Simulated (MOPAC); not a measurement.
# C2HBrF2 (SMILES F/C=C(\F)Br) at PM6-D3H4

Aim: the vertical ionisation energy of C2HBrF2 at PM6-D3H4, from 2 runs. 

The results are computed with MOPAC 23.2.5.

7 further runs of the same task are left out: 7 set aside as unsound or not needed.

## 1. The structure to begin with

C2HBrF2: 6 atoms, total charge 0, spin state singlet. As SMILES, `F/C=C(\F)Br`. Geometry: optimised at PM6-D3H4.

Bond lengths: F1–C2 1.334 Å, C2–C3 1.337 Å, C3–F4 1.330 Å, C3–Br5 1.902 Å, C2–H6 1.087 Å. Angles: F1–C2–C3 119.8°, C2–C3–F4 121.5°, C2–C3–Br5 122.3°, F4–C3–Br5 116.2°, F1–C2–H6 112.9°, C3–C2–H6 127.3°.

## 2. The harmonic vibrations at PM6-D3H4

c2hbrf2.mop

```
THERMO(298,398,100) FORCE SINGLET PM6-D3H4 AUX(PRECISION=6) THREADS=1

FC=C(F)Br
F      0.312878 +1    -1.111891 +1     1.451966 +1
C      0.020182 +1    -0.010509 +1     0.758698 +1
C      0.012569 +1    -0.048079 +1    -0.577668 +1
F      0.291736 +1    -1.165425 +1    -1.242860 +1
Br    -0.394438 +1     1.478585 +1    -1.635943 +1
H     -0.191770 +1     0.845148 +1     1.395153 +1
```

Launch:

```sh
$ mopac c2hbrf2.mop
```

c2hbrf2.out:

```text
MOPAC v23.2.5
PM6-D3H4 CALCULATION RESULTS
[...]
           Empirical Formula: C2 H F2 Br  =     6 atoms
      MOLECULAR POINT GROUP   :   Cs
[...]
 DIPOLE           X         Y         Z       TOTAL
 POINT-CHG.     0.961    -1.603    -0.000     1.869
 HYBRID         0.094     0.346     0.000     0.358
 SUM            1.055    -1.258    -0.000     1.642
          GRADIENT NORM =   0.02495
[...]
          ZERO POINT ENERGY      16.213 KCAL/MOL
[...]
 FREQUENCY           194.92         C 3 -- Br5         +20.3% (249.0%)      1.9%
[...]
 FREQUENCY           207.25         F 1 -- C 2         +33.2% (166.2%)      0.0%
[...]
 FREQUENCY          1216.76         F 1 -- C 2         +34.8% ( 72.9%)     88.7%
[...]
 FREQUENCY          1328.83         C 2 -- H 6         +20.0% ( 67.2%)      3.3%
[...]
 FREQUENCY          1784.74         C 2 -- C 3         +39.3% ( 98.2%)    100.0%
[...]
 FREQUENCY          2718.40         C 2 -- H 6         +96.2% (100.0%)     99.9%
[...]
   TEMP. (K)   PARTITION FUNCTION   H.O.F.    ENTHALPY  HEAT CAPACITY ENTROPY
                                   KCAL/MOL   CAL/MOLE    CAL/K/MOL  CAL/K/MOL
 298.00  VIB.     0.4733D+01                  1452.3451    10.0740     7.9628
         ROT.     0.2098D+06                   888.2803     2.9808    27.3315
         INT.     0.9928D+06                  2340.6254    13.0548    35.2943
         TRA.     0.1652D+28                  1480.4672     4.9680    40.7805
         TOT.                      -69.407    3821.0926    18.0228    76.0748
 298.00  VIB.     0.4733D+01                  1452.3451    10.0740     7.9628
         ROT.     0.2098D+06                   888.2803     2.9808    27.3315
[...]
           FORCE CONSTANT IN CARTESIAN COORDINATES (Millidynes/A)
    ATOM   CHEMICAL       X               Y               Z
   NUMBER   SYMBOL  FORCE CONSTANT  FORCE CONSTANT  FORCE CONSTANT
      1       F        7.695591        0.729561        0.244989
      2       C       10.393355       11.808310        1.634286
      3       C        7.361550       13.048156        1.310651
      4       F        2.337049        6.105199        0.269244
      5      Br        3.547250        0.372232        0.110750
      6       H        1.295297        3.645456        0.318284
[...]
 * JOB ENDED NORMALLY *
[...]
```

Run time: 0.14 s. Hardware: 1 thread of Intel Xeon Platinum 8375C at 2.90GHz (Ice Lake), shared host.

## 3. The doublet cation: a single-point energy at PM6-D3H4

c2hbrf2.mop

```
PM6-D3H4 1SCF CHARGE=1 DISP AUX(PRECISION=9) THREADS=1
C2HBrF2 energy

F      0.312878 1    -1.111891 1     1.451966 1
C      0.020182 1    -0.010509 1     0.758698 1
C      0.012569 1    -0.048079 1    -0.577668 1
F      0.291736 1    -1.165425 1    -1.242860 1
Br    -0.394438 1     1.478585 1    -1.635943 1
H     -0.191770 1     0.845148 1     1.395153 1
```

Launch:

```sh
$ mopac c2hbrf2.mop
```

c2hbrf2.out:

```text
MOPAC v23.2.5
PM6-D3H4 CALCULATION RESULTS
[...]
           Empirical Formula: C2 H F2 Br  =     6 atoms
      MOLECULAR POINT GROUP   :   Cs
[...]
     SCF FIELD WAS ACHIEVED
[...]
                              SUM =        166.75316 KCAL/MOL = FINAL HEAT OF FORMATION
          TOTAL ENERGY            =      -1417.56437 EV
          ELECTRONIC ENERGY       =      -3444.08494 EV
          CORE-CORE REPULSION     =       2026.52057 EV
          COSMO AREA              =        112.66 SQUARE ANGSTROMS
          COSMO VOLUME            =         98.23 CUBIC ANGSTROMS
          IONIZATION POTENTIAL    =         17.060032 EV
          ALPHA SOMO LUMO (EV)    =        -17.060 -7.364
          BETA  SOMO LUMO (EV)    =        -17.297 -9.943
          NO. OF ALPHA ELECTRONS  =         15
          NO. OF BETA  ELECTRONS  =         14
          MOLECULAR WEIGHT        =        142.9307         POINT GROUP:  Cs
[...]
                             CARTESIAN COORDINATES
   1    F        0.312878000    -1.111891000     1.451966000
   2    C        0.020182000    -0.010509000     0.758698000
   3    C        0.012569000    -0.048079000    -0.577668000
   4    F        0.291736000    -1.165425000    -1.242860000
   5   Br       -0.394438000     1.478585000    -1.635943000
   6    H       -0.191770000     0.845148000     1.395153000
           Empirical Formula: C2 H F2 Br  =     6 atoms
      MOLECULAR POINT GROUP   :   Cs
[...]
              NET ATOMIC CHARGES AND DIPOLE CONTRIBUTIONS
  ATOM NO.   TYPE          CHARGE      No. of ELECS.   s-Pop       p-Pop       d-Pop
    1          F           0.020502        6.9795     1.97333     5.00616
    2          C           0.181064        3.8189     1.19122     2.62771
    3          C           0.153247        3.8468     1.17424     2.67252
    4          F           0.035245        6.9648     1.97319     4.99156
    5         Br           0.375696        6.6243     1.98648     4.62964     0.00818
    6          H           0.234245        0.7658     0.76575
 DIPOLE           X         Y         Z       TOTAL
 POINT-CHG.    -0.154     0.746     2.924     3.021
 HYBRID        -0.002    -0.011    -0.387     0.387
 SUM           -0.156     0.735     2.537     2.646
[...]
                    (S**2)  =    0.760826
[...]
 * JOB ENDED NORMALLY *
[...]
```

Run time: 0.04 s. Hardware: 1 thread of Intel Xeon Platinum 8375C at 2.90GHz (Ice Lake), shared host.

## 4. Results

At PM6-D3H4:

| quantity | value |
| --- | --- |
| run 2, PM6-D3H4: heat of formation | -69.4 kcal/mol |
| run 2, PM6-D3H4: lowest harmonic wavenumber | 195 cm⁻¹ |
| run 2, PM6-D3H4: highest harmonic wavenumber | 2718 cm⁻¹ |
| run 2, PM6-D3H4: zero-point energy | 67.8 kJ/mol |
| doublet cation: total energy | -52.09453 Eh |
| doublet cation: HOMO energy (over α and β) | -17.06 eV |
| doublet cation: LUMO energy (over α and β) | -9.94 eV |
| doublet cation: dispersion energy | -0.86 kJ/mol |
| doublet cation: heat of formation | 166.8 kcal/mol |
| doublet cation: ⟨S²⟩ | 0.761 |
| vertical ionisation energy (to the doublet cation) | 10.241 eV |

**Reading.** Removing an electron at fixed nuclei costs 10.24 eV (988 kJ/mol). All 12 modes (run 2, PM6-D3H4) are real, so the shape is a minimum at this level.
